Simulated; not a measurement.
# GaCu4: one candidate of a structure search, part 3 of 3

Where does this trial cell of GaCu4 go when cell and atoms are let free?

DFT PBE, scalar-relativistic, plane waves, PAW. Earlier steps stand in the parts before.

### 4 Full relaxation

The end of the coarse run is made exact in the group found at a tolerance of 0.06 Å and reduced to its primitive cell.

input.yaml

```yaml
crystal:
  lattice:
    - [-2.7266757712, 2.7266757712, 2.7266757712]
    - [2.7266757712, -2.7266757712, 2.7266757712]
    - [2.7266757712, 2.7266757712, -2.7266757712]
  atoms:
    - { symbol: Ga, position: [0.0, 0.0, 0.0] }
    - { symbol: Cu, position: [0.5, 0.5, 0.5] }
    - { symbol: Cu, position: [0.5, 0.0, 0.0] }
    - { symbol: Cu, position: [0.0, 0.0, 0.5] }
    - { symbol: Cu, position: [0.0, 0.5, 0.0] }
basis:
  ecutwfc: 420
kpoints:
  mp_grid: { grid: [10, 10, 10] }
hamiltonian:
  xc: pbe
scf:
  occupations: { method: gaussian, width: 0.1 }
output:
  forces: true
  stress: true
  eigenvalues: true
  write_density: true
  write_potential: true
  elf: true
  volumetric_format: npy
relax:
  adjacent_minimum: "off"
  f_tol: 0.01
  max_steps: 80
  cell: { stress_tol: 0.05 }
```

Started as:

```bash
$ dft run input.yaml --threads 1 --pin off --max-ram 2048MiB --backend cpu --events-out ev --progress --plain --runs-dir out
```

Standard output:

```text
Warning: RAYON_NUM_THREADS=1 ignored (pool sized by the plan → 1); use --threads N
Engine: dft, aarch64-unknown-linux-gnu
Pseudopotentials: kind: paw
Pseudopotential: Ga, paw, valence charge 13, recommended cutoff 420 eV (normal), Ga.paw
Pseudopotential: Cu, paw, valence charge 19, recommended cutoff 420 eV (normal), Cu.paw
Functional definition: PBE
  parameter kappa = 0.804
  parameter beta = 0.06672455060314922
  exchange = pbe_x(kappa = kappa, mu = beta*pi^2/3)
  correlation = pbe_c(beta = beta)
Crystal: 5 atoms, lattice volume = 81.089 Å³
Basis set: ecut = 420 eV, 1553 PW (Γ), exchange–correlation on 64×64×64 points (8 copies of the dense FFT grid, shifted against one another)
Bands: 54, of which v1, the nominal top of the filled ones, is band 45 counted from 1 (44 counted from 0)
Symmetry: 48 space group operations
Space group: Im-3m (ITA 229), of the structure as read, at distance tolerance 4.3e-5 Å
k-points: 47 of 1000
Non-local potential: Ga, projectors of the file, l = 0: 2, l = 1: 2, l = 2: 3, l = 3: 1
Non-local potential: Cu, projectors of the file, l = 0: 3, l = 1: 2, l = 2: 3, l = 3: 1
PAW form: soft (Blöchl's): semilocal exchange-correlation on the pseudo side does not see the compensation charge
PAW one-centre angular grid: Ga, 590 points (default); XC on 64 Gauss nodes
PAW one-centre angular grid: Cu, 590 points (default); XC on 64 Gauss nodes
Initial density: superposition of atomic densities (neutral atoms: chi_scale 0, normalization atom), corrected by the library's trained network
Initial wavefunctions: pseudopotential atomic-orbital guess
Functional: x = pbe(κ = 0.804, μ = 0.2195149727645171), c = pbe(β = 0.06672455060314922)
SCF iter   1: F=—  HF=-30281.613260 eV  |F-HF|=—  |Δ(HF+E_count)|=         —  Δρ=1.68e-3  dr2=1.44e-3  ethr=1.77e-3  ⟨swp⟩=5.6  Hψ=8895  notcnv=0  defer=18
preconditioner: auto → LDOS  [metal: Δε(μ)=0.037 eV  Ē_g=10.645 eV  σ=0.100 eV  W_gap=0.20  n_scr=18 (ndim 8)  ℏωp=31.1 eV  f_vac=0.048  D(μ)=3.63/eV (n_scr^D=42)  β→1.0]
SCF iter   2: F=—  HF=-30281.613748 eV  |F-HF|=—  |Δ(HF+E_count)|=   4.88e-4  Δρ=2.10e-3  dr2=1.91e-3  ethr=1.62e-6  ⟨swp⟩=2.1  Hψ=5074  notcnv=0  defer=21
SCF iter   3: F=—  HF=-30281.613596 eV  |F-HF|=—  |Δ(HF+E_count)|=   1.52e-4  Δρ=1.33e-3  dr2=8.36e-4  ethr=1.62e-6  ⟨swp⟩=2.0  Hψ=4300  notcnv=0  defer=21
SCF iter   4: F=—  HF=-30281.613405 eV  |F-HF|=—  |Δ(HF+E_count)|=   1.92e-4  Δρ=3.97e-4  dr2=7.90e-5  ethr=9.39e-7  ⟨swp⟩=2.0  Hψ=3119  notcnv=0  defer=21
SCF iter   5: F=—  HF=-30281.613388 eV  |F-HF|=—  |Δ(HF+E_count)|=   1.66e-5  Δρ=1.27e-4  dr2=6.75e-6  ethr=8.87e-8  ⟨swp⟩=2.0  Hψ=3633  notcnv=0  defer=21
SCF iter   6: F=—  HF=-30281.613384 eV  |F-HF|=—  |Δ(HF+E_count)|=   3.62e-6  Δρ=2.59e-5  dr2=2.90e-7  ethr=7.59e-9  ⟨swp⟩=2.1  Hψ=3612  notcnv=0  defer=21
SCF iter   7: F=-30281.613385 eV  HF=-30281.613385 eV  |F-HF|=5.24e-8  |Δ(HF+E_count)|=   7.82e-8  Δρ=8.96e-6  dr2=4.69e-8  ethr=1.12e-10  ⟨swp⟩=11.7  Hψ=17749  notcnv=0
SCF 1 converged in 7 iterations: F = -30281.613385 eV  dr2 = 4.69e-8
relax step   1: F+E_penalty+E_count = -30281.61338450 eV  Δ(F+E_penalty+E_count) = +0.000e0 eV  max|allowed force component| = 1.345e-28 eV/Å  Δτ_max = 0.0000 Å  P = -0.260 GPa  Ω = 81.089 Å³  (7 SCF iters, dr2 threshold 1.00e-7 eV, accepted)
Crystal: 5 atoms, lattice volume = 80.952 Å³
Initial density: handed on by an earlier stage of this run
Initial wavefunctions: those handed on with the density
iter 1 solved again at ethr=2.39e-7 eV; its pass at ethr=3.10e-3 eV (dr2=2.13e-4 eV) is discarded
SCF iter   1: F=—  HF=-30281.613650 eV  |F-HF|=—  |Δ(HF+E_count)|=         —  Δρ=5.83e-4  dr2=1.98e-4  ethr=2.39e-7  ⟨swp⟩=2.3  Hψ=9506  notcnv=0
preconditioner: auto → LDOS  [metal: Δε(μ)=0.021 eV  Ē_g=10.651 eV  σ=0.100 eV  W_gap=0.12  n_scr=18 (ndim 8)  ℏωp=31.2 eV  f_vac=0.047  D(μ)=3.64/eV (n_scr^D=42)  β→1.0]
SCF iter   2: F=—  HF=-30281.613725 eV  |F-HF|=—  |Δ(HF+E_count)|=   7.55e-5  Δρ=9.61e-4  dr2=4.00e-4  ethr=2.23e-7  ⟨swp⟩=2.0  Hψ=4455  notcnv=0  recentre
SCF iter   3: F=—  HF=-30281.613643 eV  |F-HF|=—  |Δ(HF+E_count)|=   8.23e-5  Δρ=2.15e-4  dr2=2.82e-5  ethr=2.23e-7  ⟨swp⟩=2.0  Hψ=4087  notcnv=0
SCF iter   4: F=—  HF=-30281.613616 eV  |F-HF|=—  |Δ(HF+E_count)|=   2.65e-5  Δρ=3.26e-5  dr2=1.06e-6  ethr=3.17e-8  ⟨swp⟩=2.0  Hψ=3270  notcnv=0
SCF iter   5: F=-30281.613616 eV  HF=-30281.613616 eV  |F-HF|=4.65e-8  |Δ(HF+E_count)|=   3.63e-8  Δρ=8.65e-6  dr2=2.63e-8  ethr=1.89e-10  ⟨swp⟩=6.9  Hψ=17257  notcnv=0
SCF 2 converged in 5 iterations: F = -30281.613616 eV  dr2 = 2.63e-8
relax step   2: F+E_penalty+E_count = -30281.61361636 eV  Δ(F+E_penalty+E_count) = -2.319e-4 eV  max|allowed force component| = 1.204e-28 eV/Å  Δτ_max = 0.0000 Å  P = -0.127 GPa  Ω = 80.952 Å³  energy of the carried Pulay correction = +6.594e-5 eV  (5 SCF iters, dr2 threshold 1.68e-7 eV, accepted)
Crystal: 5 atoms, lattice volume = 80.820 Å³
iter 1 solved again at ethr=2.26e-7 eV; its pass at ethr=3.10e-3 eV (dr2=2.01e-4 eV) is discarded
SCF iter   1: F=—  HF=-30281.613765 eV  |F-HF|=—  |Δ(HF+E_count)|=         —  Δρ=5.68e-4  dr2=1.88e-4  ethr=2.26e-7  ⟨swp⟩=2.3  Hψ=9499  notcnv=0
preconditioner: auto → LDOS  [metal: Δε(μ)=0.023 eV  Ē_g=10.661 eV  σ=0.100 eV  W_gap=0.13  n_scr=18 (ndim 8)  ℏωp=31.2 eV  f_vac=0.047  D(μ)=3.64/eV (n_scr^D=42)  β→1.0]
SCF iter   2: F=—  HF=-30281.613828 eV  |F-HF|=—  |Δ(HF+E_count)|=   6.28e-5  Δρ=9.32e-4  dr2=3.76e-4  ethr=2.11e-7  ⟨swp⟩=2.0  Hψ=4455  notcnv=0  recentre
SCF iter   3: F=—  HF=-30281.613742 eV  |F-HF|=—  |Δ(HF+E_count)|=   8.57e-5  Δρ=2.11e-4  dr2=2.71e-5  ethr=2.11e-7  ⟨swp⟩=2.0  Hψ=4090  notcnv=0
SCF iter   4: F=—  HF=-30281.613732 eV  |F-HF|=—  |Δ(HF+E_count)|=   1.07e-5  Δρ=3.24e-5  dr2=1.01e-6  ethr=3.05e-8  ⟨swp⟩=2.0  Hψ=3273  notcnv=0
SCF iter   5: F=-30281.613732 eV  HF=-30281.613732 eV  |F-HF|=6.05e-9  |Δ(HF+E_count)|=   4.89e-8  Δρ=4.26e-6  dr2=5.78e-9  ethr=4.55e-11  ⟨swp⟩=6.9  Hψ=17039  notcnv=0
SCF 3 converged in 5 iterations: F = -30281.613732 eV  dr2 = 5.78e-9
relax step   3: F+E_penalty+E_count = -30281.61373166 eV  Δ(F+E_penalty+E_count) = -1.153e-4 eV  max|allowed force component| = 4.575e-29 eV/Å  Δτ_max = 0.0000 Å  P = +0.001 GPa  Ω = 80.820 Å³  energy of the carried Pulay correction = +1.293e-4 eV  (5 SCF iters, dr2 threshold 4.05e-8 eV, accepted)
Initial wavefunctions: pseudopotential atomic-orbital guess (no wavefunctions were taken with the density)
iter 1 solved again at ethr=1.61e-8 eV; its pass at ethr=3.10e-3 eV (dr2=1.43e-5 eV) is discarded
SCF iter   1: F=—  HF=-30281.613592 eV  |F-HF|=—  |Δ(HF+E_count)|=         —  Δρ=9.32e-6  dr2=1.54e-8  ethr=1.61e-8  ⟨swp⟩=3.3  Hψ=15892  notcnv=0
preconditioner: auto → LDOS  [metal: Δε(μ)=0.020 eV  Ē_g=10.664 eV  σ=0.100 eV  W_gap=0.11  n_scr=18 (ndim 8)  ℏωp=31.2 eV  f_vac=0.047  D(μ)=3.63/eV (n_scr^D=42)  β→1.0]
SCF iter   2: F=—  HF=-30281.613594 eV  |F-HF|=—  |Δ(HF+E_count)|=   1.28e-6  Δρ=2.31e-5  dr2=2.56e-7  ethr=1.73e-11  ⟨swp⟩=3.0  Hψ=5741  notcnv=0
SCF iter   3: F=—  HF=-30281.613594 eV  |F-HF|=—  |Δ(HF+E_count)|=   4.17e-8  Δρ=1.15e-5  dr2=5.79e-8  ethr=1.73e-11  ⟨swp⟩=2.4  Hψ=4676  notcnv=0
SCF iter   4: F=—  HF=-30281.613594 eV  |F-HF|=—  |Δ(HF+E_count)|=   1.43e-8  Δρ=1.62e-6  dr2=1.61e-9  ethr=1.73e-11  ⟨swp⟩=2.0  Hψ=4308  notcnv=0
SCF iter   5: F=—  HF=-30281.613594 eV  |F-HF|=—  |Δ(HF+E_count)|=  6.18e-11  Δρ=6.81e-7  dr2=4.37e-10  ethr=1.81e-12  ⟨swp⟩=2.7  Hψ=3860  notcnv=0
SCF iter   6: F=-30281.613594 eV  HF=-30281.613594 eV  |F-HF|=0.00e0  |Δ(HF+E_count)|=  2.51e-10  Δρ=1.54e-7  dr2=1.14e-11  ethr=1.00e-12  ⟨swp⟩=4.9  Hψ=13325  notcnv=0
SCF 4 converged in 6 iterations: F = -30281.613594 eV  dr2 = 1.14e-11
relax step   4: F+E_penalty+E_count = -30281.61359352 eV  Δ(F+E_penalty+E_count) = +1.381e-4 eV  max|allowed force component| = 4.110e-29 eV/Å  Δτ_max = 0.0000 Å  P = +0.003 GPa  Ω = 80.820 Å³  stress off target by 2.83e-3 GPa  SCF on the basis re-selected at this cell (its energy is not comparable with the rows above)  (6 SCF iters)
basis re-selected at this cell: Δ(F+E_penalty+E_count) = +1.381e-4 eV, ΔP = +0.002 GPa vs the last step (what re-selecting the basis moved, of the pressure what is left beyond the Pulay correction that the steps carried, after the strain that the cell walked since its last selection, with what the two solves' SCF thresholds leave and, on support functions, any second-order correction that the steps lacked; it is no measure of the basis error at this ecutwfc). This SCF's stress stands 2.83e-3 GPa from its target on what of the cell is left free (relax.cell.stress_tol is 5.00e-2 GPa) and its largest allowed force component is 4.11e-29 eV/Å (relax.f_tol is 1.00e-2 eV/Å): within both
SCF converged after 6 iterations
Free energy (F): -30281.613594 eV
Harris-Foulkes:  -30281.613594 eV  (|F-HF|=0.00e0)
Internal energy: -30281.595422 eV  (E = F + TS)
E sigma→0 (E₀):  -30281.604508 eV
Entropy (-TS):   -0.018171 eV (-3.634 meV/atom)
Fermi energy:    10.923628 eV
--- Per-component energies (eV) ---
  E_band       = -1868.903829
  E_kinetic    = 1314.248044
  E_local      = -21227.262815  (includes V_loc(G=0)·N_el)
  E_nonlocal   = 1994.558711
  E_hartree    = 9400.257190
  E_xc         = -423.429182
  E_vxc        = -514.808725  (∫ρ·V_xc dr)
  E_paw        = -8649.544019  (= ΣΔE_a)
  E_vpaw       = -2236.154139  (= ΣTr[D̂ρ^β])
  E_aug_tail   = 0.001137  (compensation charges beyond the density's cutoff)
  E_ewald      = -12690.424488
  E_smearing   = -0.018171  (= −TS)
  E_closure    = 0.000000  (closes the sum)
  Σ components = -30281.613594   (vs F -30281.613594, Δ=0.00e0)
--- Forces (eV/Å), atoms counted from 1 ---
  atom   1  Ga    -0.00000000    -0.00000000    -0.00000000
  atom   2  Cu     0.00000000     0.00000000     0.00000000
  atom   3  Cu     0.00000000    -0.00000000    -0.00000000
  atom   4  Cu     0.00000000     0.00000000     0.00000000
  atom   5  Cu     0.00000000    -0.00000000     0.00000000
  max |Σ_I F_I| component: 1.31e-28 eV/Å
--- Stress (GPa, compression-positive) ---
        0.002826       0.000000       0.000000
        0.000000       0.002826      -0.000000
        0.000000       0.000000       0.002826
  P = ⅓ Tr σ = 0.0028 GPa (0.028 kbar)
--- Band table (eV; the first three rows and the last of 47) ---
  k-point 0: bands = ["-101.3229", "-101.3194", "-101.3194", "-101.3194", "-58.8668", "-58.8668", "-58.8668", "-58.8454", "-58.6340", "-58.6340", "-58.6340", "-58.6176", "-58.6176", "-58.6176", "-58.6063", "-58.6063", "-3.5520", "-3.5520", "-3.5520", "-3.4402", "-3.4402", "1.6716", "6.8223", "7.5125", "7.5125", "7.8101", "7.8101", "7.9026", "7.9026", "7.9026", "8.6328", "8.6328", "8.6328", "8.8390", "8.8390", "8.8390", "9.1504", "9.1504", "9.1504", "9.4660", "9.4660", "9.4660", "10.4412", "10.4412", "10.4412", "14.1764", "14.1764", "14.1764", "14.7044", "15.3303", "15.3303", "15.3303", "18.6284", "18.6284"]
  k-point 1: bands = ["-101.3229", "-101.3194", "-101.3193", "-101.3193", "-58.8667", "-58.8667", "-58.8662", "-58.8459", "-58.6337", "-58.6337", "-58.6333", "-58.6180", "-58.6179", "-58.6173", "-58.6070", "-58.6066", "-3.5517", "-3.5496", "-3.5473", "-3.4396", "-3.4395", "1.7572", "6.8492", "7.5162", "7.5251", "7.8263", "7.8336", "7.8497", "7.8828", "7.9319", "8.5401", "8.5537", "8.6279", "8.7794", "8.8116", "8.8377", "9.1239", "9.1371", "9.1411", "9.3320", "9.3779", "9.4210", "10.1907", "10.5807", "10.6103", "13.5160", "13.7058", "14.2141", "15.0096", "15.5984", "16.0309", "16.0563", "18.8741", "19.0776"]
  k-point 2: bands = ["-101.3226", "-101.3197", "-101.3194", "-101.3194", "-58.8667", "-58.8666", "-58.8647", "-58.8474", "-58.6329", "-58.6329", "-58.6314", "-58.6189", "-58.6189", "-58.6166", "-58.6089", "-58.6074", "-3.5509", "-3.5435", "-3.5350", "-3.4381", "-3.4376", "2.0056", "6.8756", "7.4919", "7.5271", "7.7088", "7.7675", "7.8926", "7.9036", "8.0182", "8.3332", "8.4041", "8.6102", "8.6230", "8.7886", "8.8404", "9.0451", "9.0913", "9.1039", "9.1128", "9.2479", "9.2950", "9.6826", "10.8016", "10.9202", "12.7432", "13.1166", "14.3786", "15.6712", "16.3730", "17.0627", "17.2971", "19.5695", "20.4087"]
  k-point 46: bands = ["-101.3212", "-101.3212", "-101.3212", "-101.3175", "-58.8771", "-58.8564", "-58.8564", "-58.8564", "-58.6363", "-58.6363", "-58.6234", "-58.6234", "-58.6234", "-58.6082", "-58.6082", "-58.6082", "-3.4989", "-3.4989", "-3.4989", "-3.4299", "-3.4299", "4.3088", "5.9622", "5.9622", "5.9622", "7.8160", "7.8160", "7.8160", "7.8788", "7.8788", "7.8788", "8.5249", "8.5249", "8.5249", "8.7868", "8.7868", "8.7868", "8.8959", "9.2113", "9.2113", "9.5064", "9.5064", "10.1198", "10.1198", "10.7059", "10.7059", "10.7059", "17.3577", "17.3577", "17.3577", "20.3232", "20.3232", "20.3232", "20.8381"]
--- Relaxed structure (3 steps of the walk, 3 accepted, 1 SCFs on fresh bases) ---
  F+E_penalty+E_count = -30281.61359352 eV   max|allowed force component| = 4.110e-29 eV/Å   (the final SCF, on the basis selected at the relaxed cell)
  cell:  # Å, volume = 80.8199 Å³
    - [-2.7236597935962674, 2.7236597935962674, 2.7236597935962674]
    - [2.7236597935962674, -2.7236597935962674, 2.7236597935962674]
    - [2.7236597935962674, 2.7236597935962674, -2.7236597935962674]
  atoms:
    - { symbol: Ga, position: [3.605220513686718e-36, -1.0594933754398213e-35, -9.344142963937747e-36] }
    - { symbol: Cu, position: [0.5, 0.5, 0.5] }
    - { symbol: Cu, position: [0.5, 0.0, 0.0] }
    - { symbol: Cu, position: [0.0, 0.0, 0.5] }
    - { symbol: Cu, position: [0.0, 0.5, 0.0] }
```

Wall time 55 s (1 thread of Arm Neoverse V1, shared host); peak memory 0.46 GiB.

Step by step:

| step | E - E(step 1) (eV/cell) | largest force component (eV/Å) | pressure (GPa) | volume (Å³) |
| --- | --- | --- | --- | --- |
| 1 | 0.0000 | 0.0000 | -0.26 | 81.09 |
| 2 | -0.0002 | 0.0000 | -0.13 | 80.95 |
| 3 | -0.0003 | 0.0000 | 0.00 | 80.82 |
| 4 | -0.0002 | 0.0000 | 0.00 | 80.82 |

Step 1 is the start. Step 4 repeats the geometry before it on a plane-wave basis chosen anew for that cell, so its energy need not be comparable with the rows above.

Lengths and angles in the start's conventional setting:

|  | before | after | change |
| --- | --- | --- | --- |
| a (Å) | 5.453 | 5.447 | -0.1 % |
| b (Å) | 5.453 | 5.447 | -0.1 % |
| c (Å) | 5.453 | 5.447 | -0.1 % |
| volume (Å³/atom) | 16.22 | 16.16 | -0.3 % |
| shortest distance (Å) | 2.361 | 2.359 | -0.1 % |
| space group (0.01 Å) | Im-3m | Im-3m | same |

Forces and stress were held to the start's 48 operations: a distortion of lower symmetry was not tested.

The maps below are laid out on this run's own conventional cell (a, b, c = 5.447, 5.447, 5.447 Å).

Density in a lattice plane of the grid's cell (edges 5.45 and 5.45 Å, at 0.250 of the third edge), which holds Cu.

Ten even steps from '0' (0.06 e/Å³) to '9' (70.12 e/Å³):
```
000000000000000000000000
000000000000000000000000
000000100000000000100000
000013531000000013531000
000016961000000016961000
000013531000000013531000
000000100000000000100000
000000000000000000000000
000000000000000000000000
000000000000000000000000
000000000000000000000000
000000000000000000000000
000000100000000000100000
000013531000000013531000
000016961000000016961000
000013531000000013531000
000000100000000000100000
000000000000000000000000
000000000000000000000000
000000000000000000000000
```
Columns run along the first of these edges and rows up along the second, over one cell in 24 and 20 even steps from the bottom left corner. Atoms in the plane (fractional): Cu at (0.25, 0.25), Cu at (0.75, 0.25), Cu at (0.25, 0.75), Cu at (0.75, 0.75).

ELF in the same plane.

Values, 12 rows by 12 columns:
```
0.36 0.29 0.18 0.17 0.16 0.16 0.16 0.16 0.16 0.17 0.18 0.29
0.32 0.18 0.25 0.45 0.25 0.16 0.22 0.16 0.25 0.45 0.25 0.18
0.26 0.17 0.45 0.93 0.45 0.17 0.26 0.17 0.45 0.93 0.45 0.17
0.22 0.16 0.25 0.45 0.25 0.18 0.32 0.18 0.25 0.45 0.25 0.16
0.16 0.16 0.16 0.17 0.18 0.29 0.36 0.29 0.18 0.17 0.16 0.16
0.14 0.16 0.22 0.26 0.32 0.36 0.37 0.36 0.32 0.26 0.22 0.16
0.16 0.16 0.16 0.17 0.18 0.29 0.36 0.29 0.18 0.17 0.16 0.16
0.22 0.16 0.25 0.45 0.25 0.18 0.32 0.18 0.25 0.45 0.25 0.16
0.26 0.17 0.45 0.93 0.45 0.17 0.26 0.17 0.45 0.93 0.45 0.17
0.32 0.18 0.25 0.45 0.25 0.16 0.22 0.16 0.25 0.45 0.25 0.18
0.36 0.29 0.18 0.17 0.16 0.16 0.16 0.16 0.16 0.17 0.18 0.29
0.37 0.36 0.32 0.26 0.22 0.16 0.14 0.16 0.22 0.26 0.32 0.36
```
Columns run along the first of these edges and rows up along the second, over one cell in 12 and 12 even steps from the bottom left corner. Atoms in the plane (fractional): Cu at (0.25, 0.25), Cu at (0.75, 0.25), Cu at (0.25, 0.75), Cu at (0.75, 0.75).

Both are smooth fields of the valence electrons: close to the nuclei they are not physical.

### 5 What came out

The summary covers parts 1 to 3. Changes of volume or cell count from the first structure of part 1.

| quantity | value |
| --- | --- |
| symmetry at the end (tolerance 0.05 Å) | space group Im-3m (No. 229) |
| conventional cell | a = 5.447 Å, b = 5.447 Å, c = 5.447 Å, α = 90.00°, β = 90.00°, γ = 90.00° |
| volume | 16.16 Å³/atom |
| energy over the elements | +0.42 eV/atom |
| gap on the mesh | none (metal) |

In words: The space group Im-3m (No. 229) is kept, and the volume per atom grows by 21.0 % from the first guess. With a positive formation energy it can't be a ground state. No finished test with a distortion of lower symmetry is shown, so the end may be a saddle point.
